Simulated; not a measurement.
# Os4Se8S: a short molecular-dynamics run

Aim: set Os4Se8S (a defect cell, 13 atoms, not relaxed) in motion for 30 steps of 1 fs under a Langevin thermostat and barostat at 300 K and 10 GPa, and see how temperature, energy and positions respond.

Program: an electronic-structure code. Level of theory: DFT PBE, plane waves, PAW, scalar-relativistic, no spin polarisation. These are calculated values, not measurements.

**1. Starting point**

The cell holds 13 atoms (Os4SSe8): a = 5.941 Å, b = 5.889 Å, c = 6.019 Å, α = 91.39°, β = 90.23°, γ = 89.77°.

Structure file:

```
Os Se S
1.0
     5.94054    0.01181   -0.01193
     0.01181    5.88845   -0.07239
    -0.01193   -0.07239    6.01839
Os Se S
4 8 1
Cartesian
  5.9367 5.8277 5.9154
  2.9239 0.0204 3.0271
  2.9445 2.9298 0.0224
  0.0136 2.9538 2.8986
  2.2861 2.2559 2.2785
  0.6579 3.5417 5.2457
  5.2123 0.6411 3.6130
  3.6452 5.2195 0.6363
  3.6165 3.5700 3.6823
  5.2240 2.2403 0.6887
  0.6733 5.1210 2.2395
  2.2494 0.6538 5.2589
  5.0509 4.0236 0.8505
```

**2. The run**

input.yaml

```yaml
crystal:
  lattice:
    - [5.940538, 0.011808, -0.011929]
    - [0.011808, 5.888448, -0.072387]
    - [-0.011929, -0.072387, 6.018389]
  atoms:
    - { symbol: Os, position: [0.999361, 0.999935, 0.996902] }
    - { symbol: Os, position: [0.493194, 0.008668, 0.504055] }
    - { symbol: Os, position: [0.494699, 0.496686, 0.010677] }
    - { symbol: Os, position: [0.002254, 0.507612, 0.487737] }
    - { symbol: Se, position: [0.384826, 0.387055, 0.384016] }
    - { symbol: Se, position: [0.111296, 0.61205, 0.879201] }
    - { symbol: Se, position: [0.878394, 0.114529, 0.603452] }
    - { symbol: Se, position: [0.612086, 0.886616, 0.117607] }
    - { symbol: Se, position: [0.608805, 0.61268, 0.620411] }
    - { symbol: Se, position: [0.878875, 0.380184, 0.120753] }
    - { symbol: Se, position: [0.112369, 0.874143, 0.382849] }
    - { symbol: Se, position: [0.38017, 0.121044, 0.876016] }
    - { symbol: S, position: [0.849192, 0.683458, 0.151224] }
kpoints:
  mp_grid: { grid: [3, 3, 3] }
magnetization:
  spin_polarized: false
scf:
  occupations: { method: cold, width: 0.15 }
hamiltonian:
  pseudopotentials: { kind: paw }
  xc: pbe
basis:
  ecutwfc: "29.4 Ry"
md:
  timestep: 1.0
  n_steps: 30
  ensemble: npt_langevin
  temperature: 300.0
  initial_velocities: maxwell_boltzmann
  seed: 747371
  pressure: 10.0
```

Run with:

```
> dft run input.yaml --threads 2 --pin off --max-ram 2560MiB --backend cpu --events-out ev --progress --plain --runs-dir out
```

Output, shortened:

```text
Warning: md: disabling space-group detection — thermal motion breaks the input geometry's symmetry, so no spatial operation reduces the k-mesh or symmetrises the density; time reversal is kept, so that k and −k are solved as one point where they differ and the mesh holds both, and exact [...]
Warning: basis.ecutwfc = 400.00737781602356 eV is below the records' recommended 420 eV, and the density's cutoff is lower with it unless basis.ecutrho_ratio is high enough to keep the records' density cutoff: compare with a run at a higher cutoff
Warning: RAYON_NUM_THREADS=2 ignored (pool sized by the plan → 2); use --threads N
[...]
Pseudopotentials: kind: paw
Pseudopotential: Os, paw, valence charge 16, recommended cutoff 420 eV (normal), Os.paw
Pseudopotential: Se, paw, valence charge 16, recommended cutoff 420 eV (normal), Se.paw
Pseudopotential: S, paw, valence charge 6, recommended cutoff 420 eV (normal), S.paw
Functional definition: PBE
[...]
Crystal: 13 atoms, lattice volume = 210.494 Å³
Basis set: ecut = 400.00737781602356 eV (smoothed over ±3.0 %; plane waves to 416.2 eV, density to 1664.7 eV), 4011 PW (Γ), exchange–correlation on 80×80×90 points (8 copies of the dense FFT grid, shifted against one another)
Bands: 119, of which v1, the nominal top of the filled ones, is band 99 counted from 1 (98 counted from 0)
Symmetry: 1 space group operations
k-points: 14 of 27 (time reversal used)
[...]
SCF iter   1: F=—  HF=-90180.278063 eV  |F-HF|=—  |Δ(HF+E_count)|=         —  Δρ=9.98e-3  dr2=2.02e-1  ethr=1.77e-3  ⟨swp⟩=6.0  Hψ=6341  notcnv=0  defer=4
[...]
md step     0: t =     0.00 fs  T =   276.9 K  F+E_penalty+E_count = -90180.22702336 eV  E_kin = 0.465336 eV  conserved = -90166.76199390 eV  P_inst = 34.8366 GPa  V = 210.4938 Å³  selection 1  (10 SCF iters)
[...]
md step     1: t =     1.00 fs  T =   276.8 K  F+E_penalty+E_count = -90180.31239291 eV  E_kin = 0.465067 eV  conserved = -90166.76258149 eV  P_inst = 34.4212 GPa  V = 210.8187 Å³  selection 1  (7 SCF iters)
[...]
SCF iter   6: F=—  HF=-90180.608461 eV  |F-HF|=—  |Δ(HF+E_count)|=   1.81e-8  S|Δr|=    0.00e0  Δρ=3.60e-6  dr2=7.90e-8  ethr=5.02e-10  ⟨swp⟩=2.0  Hψ=2103  notcnv=0
```

**3. The log goes on**

The log, continued, shortened:

```text
SCF iter   7: F=-90180.608461 eV  HF=-90180.608461 eV  |F-HF|=6.94e-9  |Δ(HF+E_count)|=   1.44e-9  S|Δr|=    0.00e0  Δρ=1.02e-6  dr2=5.73e-9  ethr=6.57e-12  ⟨swp⟩=5.0  Hψ=5949  notcnv=0
[...]
md step     2: t =     2.00 fs  T =   307.1 K  F+E_penalty+E_count = -90180.60846128 eV  E_kin = 0.516096 eV  conserved = -90166.76437318 eV  P_inst = 33.1055 GPa  V = 211.8118 Å³  selection 1  (7 SCF iters)
[...]
md step     9: t =     9.00 fs  T =  1286.2 K  F+E_penalty+E_count = -90185.14272402 eV  E_kin = 2.161319 eV  conserved = -90166.77782695 eV  P_inst = 11.4486 GPa  V = 232.8399 Å³  selection 3  (7 SCF iters)
[...]
md step    16: t =    16.00 fs  T =  1986.7 K  F+E_penalty+E_count = -90187.03765348 eV  E_kin = 3.338465 eV  conserved = -90166.77004427 eV  P_inst = -3.3443 GPa  V = 257.2998 Å³  selection 4  (6 SCF iters)
[...]
  atom   5  Se    -0.78138913    -0.55738399    -0.54256337
  atom   6  Se     0.59457608    -0.48093780    -0.18078424
  atom   7  Se    -1.40742443     0.59705647     1.26834302
  atom   8  Se    -0.23449620    -1.09699567     0.36669010
[...]
--- Stress (GPa, compression-positive) ---
        7.761536      -1.925468       1.067638
       -1.925467       8.573749       5.169906
        1.067638       5.169906       0.946018
  P = ⅓ Tr σ = 5.7604 GPa (57.604 kbar)
--- MD trajectory: 30 steps, t = 0.0 → 30.0 fs ---
  final state: T = 2177.3 K   F+E_penalty+E_count = -90188.20461456 eV   E_kin = 3.658640 eV
  conserved energy: peak-to-peak 1.084e-2 eV (8.336e-4 eV/atom) at the most on one of 4 selections of grids, which stood over 5.0 fs
  cell: V = 234.8162 Å³ at the end; means of 31 rows, the approach among them: V = 240.9313 Å³, P_inst = 7.6830 GPa
  mean static stress (GPa): xx 7.5824  yy 12.4139  zz -0.3743  yz 4.1842  xz 0.1697  xy -4.2618
  the result is of one more SCF, on plane waves selected at the last cell: its energy does not rank with the rows'
```

It took 13 min on 2 threads of Arm Neoverse V1, shared host; peak memory 1.1 GiB.

**4. What the atoms did**

One step in 2; energies are changes from step 0; msd is the mean square displacement from the start, the centre of mass held:

| time (fs) | T (K) | potential energy change (meV/atom) | conserved energy change (meV/atom) | volume (Å³/atom) | pressure (GPa) | msd S (Å²) | msd Se (Å²) | msd Os (Å²) |
| --- | --- | --- | --- | --- | --- | --- | --- | --- |
| 0.0 | 277 | 0.0 | 0.00 | 16.19 | 34.8 | 0.000 | 0.000 | 0.000 |
| 2.0 | 307 | -29.3 | -0.18 | 16.29 | 33.1 | 0.000 | 0.000 | 0.000 |
| 4.0 | 551 | -113.7 | -0.60 | 16.58 | 28.4 | 0.001 | 0.000 | 0.000 |
| 6.0 | 859 | -225.8 | -0.99 | 17.04 | 21.8 | 0.003 | 0.001 | 0.000 |
| 8.0 | 1127 | -333.0 | -1.17 | 17.61 | 14.7 | 0.006 | 0.001 | 0.000 |
| 10.0 | 1448 | -416.7 | -1.19 | 18.22 | 8.4 | 0.012 | 0.002 | 0.000 |
| 12.0 | 1638 | -472.6 | -1.02 | 18.83 | 3.2 | 0.021 | 0.004 | 0.000 |
| 14.0 | 1805 | -505.2 | -0.80 | 19.37 | -0.7 | 0.033 | 0.007 | 0.000 |
| 16.0 | 1987 | -523.9 | -0.62 | 19.79 | -3.3 | 0.048 | 0.010 | 0.000 |
| 18.0 | 2119 | -537.7 | -0.49 | 20.06 | -4.9 | 0.066 | 0.013 | 0.001 |
| 20.0 | 2088 | -552.8 | -0.41 | 20.13 | -5.5 | 0.086 | 0.017 | 0.001 |
| 22.0 | 2132 | -572.6 | -0.45 | 20.00 | -5.1 | 0.109 | 0.022 | 0.001 |
| 24.0 | 2161 | -595.3 | -0.57 | 19.69 | -3.6 | 0.134 | 0.028 | 0.001 |
| 26.0 | 2160 | -614.7 | -0.70 | 19.24 | -1.2 | 0.161 | 0.035 | 0.001 |
| 28.0 | 2147 | -623.7 | -0.90 | 18.68 | 2.5 | 0.191 | 0.042 | 0.001 |
| 30.0 | 2177 | -613.7 | -1.00 | 18.06 | 7.4 | 0.224 | 0.049 | 0.002 |

time (fs), T (K) and a bar:
```
      0.0        277 
      1.0        277 
      3.0        413 ##
      4.0        551 ####
      5.0        704 #######
      7.0       1019 ############
      8.0       1127 #############
      9.0       1286 ################
     10.0       1448 ##################
     12.0       1638 #####################
     13.0       1718 #######################
     14.0       1805 ########################
     16.0       1987 ###########################
     17.0       2039 ############################
     18.0       2119 #############################
     20.0       2088 #############################
     21.0       2093 #############################
     22.0       2132 #############################
     23.0       2171 ##############################
     25.0       2117 #############################
     26.0       2160 ##############################
     27.0       2162 ##############################
     29.0       2154 ##############################
     30.0       2177 ##############################
```

Pair distribution over the second half of the run:

| r (Å) | g Se–Se | g Os–Se | g Os–Os |
| --- | --- | --- | --- |
| 0.68 | 0.00 | 0.00 | 0.00 |
| 0.84 | 0.00 | 0.00 | 0.00 |
| 1.00 | 0.00 | 0.00 | 0.00 |
| 1.16 | 0.00 | 0.00 | 0.00 |
| 1.32 | 0.00 | 0.00 | 0.00 |
| 1.48 | 0.00 | 0.00 | 0.00 |
| 1.64 | 0.00 | 0.00 | 0.00 |
| 1.80 | 0.00 | 0.00 | 0.00 |
| 1.96 | 0.00 | 0.00 | 0.00 |
| 2.12 | 0.00 | 0.05 | 0.00 |
| 2.28 | 0.03 | 0.33 | 0.00 |
| 2.44 | 1.24 | 1.19 | 0.00 |
| 2.60 | 0.89 | 7.39 | 0.00 |
| 2.76 | 0.13 | 4.41 | 0.00 |
| 2.92 | 0.42 | 0.24 | 0.00 |

First peaks of g(r), and the mean number of second-named atoms round a first-named one up to the next minimum:

| pair | peak (Å) | height | minimum (Å) | neighbours |
| --- | --- | --- | --- | --- |
| Se–Se | 2.52 | 1.9 | 2.68 | 0.8 |
| Os–Se | 2.68 | 7.7 | - | - |

**5. Snapshots as a file**

Extended XYZ, with forces in eV/Å:

```xyz
13
Lattice="5.988 0.012 -0.012 0.012 5.935 -0.073 -0.012 -0.073 6.066" Properties=species:S:1:pos:R:3:forces:R:3 pbc="T T T" time_fs=4.0 T=551 dE=-1.4787
Os    5.978    5.872    5.966    0.732    0.738   -1.433
Os    2.944    0.024    3.052    0.341   -0.417   -0.428
Os    2.971    2.955    0.019   -0.595   -0.450   -1.338
Os    0.014    2.974    2.919   -0.259   -1.278    1.621
Se    2.313    2.281    2.297   -1.166   -1.300   -0.970
Se    0.660    3.574    5.282    4.543    0.127   -4.515
Se    5.272    0.647    3.637   -1.091    1.232    1.642
Se    3.663    5.258    0.637   -8.510    6.657    0.782
Se    3.635    3.598    3.710    0.969    1.684    1.348
Se    5.274    2.242    0.702   -0.140  -14.636   -0.521
Se    0.692    5.165    2.265    3.778    1.953    0.697
Se    2.262    0.654    5.300   -1.384    0.989   -0.624
S     5.082    4.073    0.875    2.781    4.702    3.738
13
Lattice="6.109 0.012 -0.012 0.012 6.055 -0.074 -0.012 -0.074 6.189" Properties=species:S:1:pos:R:3:forces:R:3 pbc="T T T" time_fs=8.0 T=1127 dE=-4.3291
Os    6.092    5.986    6.088    0.658    0.195   -1.153
Os    3.001    0.029    3.114    0.367   -0.216   -0.287
Os    3.031    3.014    0.018   -0.410   -0.363   -1.126
Os    0.014    3.029    2.977   -0.134   -0.827    1.129
Se    2.367    2.330    2.343   -1.092   -1.172   -0.879
Se    0.679    3.648    5.374    3.642   -0.060   -3.561
Se    5.397    0.664    3.707   -1.227    1.050    1.424
Se    3.708    5.375    0.648   -6.653    4.813    0.725
Se    3.702    3.671    3.787    0.925    1.447    1.165
Se    5.388    2.245    0.724   -0.411   -9.345   -0.397
Se    0.730    5.275    2.318    3.263    1.505    0.724
Se    2.301    0.664    5.406   -1.165    1.087   -0.680
S     5.190    4.193    0.928    2.237    1.886    2.914
13
Lattice="6.214 0.012 -0.012 0.012 6.159 -0.076 -0.012 -0.076 6.295" Properties=species:S:1:pos:R:3:forces:R:3 pbc="T T T" time_fs=11.0 T=1566 dE=-5.8251
Os    6.192    6.086    6.191    0.566   -0.173   -0.906
Os    3.053    0.032    3.169    0.297   -0.070   -0.215
Os    3.085    3.066    0.016   -0.319   -0.243   -0.981
Os    0.013    3.078    3.028   -0.051   -0.540    0.759
Se    2.411    2.372    2.383   -0.977   -1.050   -0.783
Se    0.698    3.714    5.453    2.928   -0.181   -2.828
Se    5.502    0.679    3.767   -1.227    0.922    1.264
Se    3.742    5.483    0.658   -4.952    3.240    0.740
Se    3.763    3.736    3.856    0.848    1.235    0.996
Se    5.487    2.243    0.742   -0.509   -6.223   -0.319
Se    0.763    5.372    2.364    2.875    1.223    0.789
Se    2.333    0.676    5.496   -0.980    1.120   -0.714
S     5.290    4.300    0.980    1.502    0.742    2.200
13
Lattice="6.331 0.013 -0.013 0.013 6.275 -0.077 -0.013 -0.077 6.414" Properties=species:S:1:pos:R:3:forces:R:3 pbc="T T T" time_fs=15.0 T=1947 dE=-6.7032
Os    6.303    6.195    6.304    0.487   -0.443   -0.617
Os    3.108    0.035    3.231    0.195    0.059   -0.181
Os    3.144    3.123    0.012   -0.300   -0.090   -0.846
Os    0.013    3.130    3.086    0.041   -0.306    0.400
Se    2.459    2.419    2.426   -0.824   -0.907   -0.659
Se    0.728    3.789    5.534    2.114   -0.297   -2.013
Se    5.621    0.696    3.834   -1.189    0.819    1.101
Se    3.767    5.611    0.666   -3.028    1.577    0.781
Se    3.832    3.812    3.936    0.742    0.979    0.794
Se    5.596    2.224    0.762   -0.527   -3.632   -0.282
Se    0.809    5.482    2.414    2.479    0.962    0.871
Se    2.364    0.692    5.594   -0.758    1.119   -0.725
S     5.408    4.426    1.053    0.566    0.160    1.375
13
Lattice="6.387 0.013 -0.013 0.013 6.331 -0.078 -0.013 -0.078 6.470" Properties=species:S:1:pos:R:3:forces:R:3 pbc="T T T" time_fs=19.0 T=2085 dE=-7.0822
Os    6.354    6.247    6.355    0.527   -0.555   -0.514
Os    3.136    0.039    3.261    0.130    0.131   -0.175
Os    3.172    3.149    0.005   -0.335    0.015   -0.784
Os    0.013    3.152    3.115    0.131   -0.224    0.204
Se    2.482    2.442    2.440   -0.745   -0.799   -0.559
Se    0.756    3.828    5.559    1.511   -0.384   -1.414
Se    5.682    0.708    3.868   -1.125    0.769    1.009
Se    3.752    5.686    0.671   -1.826    0.531    0.786
Se    3.867    3.854    3.981    0.690    0.802    0.667
Se    5.647    2.175    0.775   -0.576   -1.979   -0.238
Se    0.852    5.543    2.440    2.248    0.803    0.935
Se    2.373    0.702    5.634   -0.604    1.125   -0.724
S     5.476    4.512    1.120   -0.026   -0.236    0.808
13
Lattice="6.374 0.013 -0.013 0.013 6.318 -0.078 -0.013 -0.078 6.458" Properties=species:S:1:pos:R:3:forces:R:3 pbc="T T T" time_fs=22.0 T=2132 dE=-7.4438
Os    6.340    6.232    6.338    0.671   -0.669   -0.620
Os    3.132    0.041    3.254    0.165    0.172   -0.158
Os    3.165    3.142    0.000   -0.355    0.061   -0.782
Os    0.012    3.142    3.112    0.206   -0.242    0.140
Se    2.478    2.436    2.429   -0.732   -0.736   -0.525
Se    0.767    3.823    5.529    1.205   -0.432   -1.091
Se    5.679    0.714    3.861   -1.134    0.755    1.012
Se    3.707    5.693    0.671   -1.260    0.009    0.759
Se    3.861    3.854    3.981    0.705    0.724    0.638
Se    5.637    2.120    0.777   -0.716   -0.981   -0.155
Se    0.878    5.542    2.438    2.180    0.720    0.952
Se    2.361    0.705    5.615   -0.544    1.169   -0.736
S     5.479    4.538    1.160   -0.390   -0.550    0.564
13
Lattice="6.292 0.013 -0.013 0.013 6.237 -0.077 -0.013 -0.077 6.374" Properties=species:S:1:pos:R:3:forces:R:3 pbc="T T T" time_fs=26.0 T=2160 dE=-7.9908
Os    6.257    6.148    6.250    1.072   -1.110   -1.056
Os    3.094    0.045    3.210    0.414    0.249   -0.058
Os    3.124    3.101   -0.007   -0.331    0.097   -0.803
Os    0.010    3.095    3.077    0.309   -0.314    0.102
Se    2.444    2.404    2.386   -0.745   -0.665   -0.519
Se    0.775    3.773    5.431    0.886   -0.473   -0.696
Se    5.617    0.717    3.814   -1.240    0.722    1.102
Se    3.609    5.643    0.667   -0.716   -0.548    0.643
Se    3.814    3.817    3.938    0.794    0.671    0.685
Se    5.565    2.025    0.772   -1.112    0.524    0.088
Se    0.904    5.484    2.411    2.111    0.588    0.899
Se    2.320    0.704    5.530   -0.529    1.300   -0.766
S     5.424    4.519    1.202   -0.913   -1.041    0.380
13
Lattice="6.161 0.012 -0.012 0.012 6.107 -0.075 -0.012 -0.075 6.242" Properties=species:S:1:pos:R:3:forces:R:3 pbc="T T T" time_fs=30.0 T=2177 dE=-7.9776
Os    6.127    6.014    6.114    1.708   -2.130   -1.832
Os    3.034    0.049    3.141    1.001    0.402    0.229
Os    3.057    3.037   -0.015   -0.184    0.129   -0.786
Os    0.009    3.023    3.018    0.405   -0.393    0.059
Se    2.389    2.352    2.323   -0.781   -0.557   -0.543
Se    0.776    3.694    5.289    0.595   -0.481   -0.181
Se    5.507    0.716    3.740   -1.407    0.597    1.268
Se    3.487    5.549    0.660   -0.235   -1.097    0.367
Se    3.740    3.750    3.866    0.924    0.620    0.799
Se    5.448    1.919    0.760   -1.763    2.587    0.560
Se    0.925    5.385    2.370    1.822    0.362    0.697
Se    2.259    0.700    5.403   -0.576    1.509   -0.798
S     5.323    4.455    1.243   -1.508   -1.548    0.160
```

**6. Results**

| quantity | value |
| --- | --- |
| length | 30 steps of 1 fs |
| temperature, first and last step | 277 and 2177 K |
| temperature, second half | mean 2109 K, from 1947 to 2177 K |
| potential energy, second half | -576 meV/atom from the start |
| largest change of the conserved energy | 1.22 meV/atom |
| volume, first and last step | 16.19 and 18.06 Å³/atom |
| mean square displacement, second half | S 0.121, Se 0.026, Os 0.001 Å² |

In words: Against a set 300 K the second half averages 2109 K, going from 1947 to 2177 K over that half. The conserved energy strays from its start by at most 1.22 meV/atom, 0.6 % of the mean kinetic energy, so a step of 1 fs is short enough over this time. The farthest move is 0.47 Å, and the typical spacing of atoms 2.3 Å: no atom has changed site so far. The volume changes by +11.6 % from first to last step, and is still moving at the end, so it is no equilibrium value. Settings off the usual here: basis.ecutwfc. A run of 30 fs with 13 atoms shows the motion but fixes no equilibrium value. The cutoff lies under what these potentials recommend, so forces and energies are not converged in the basis.
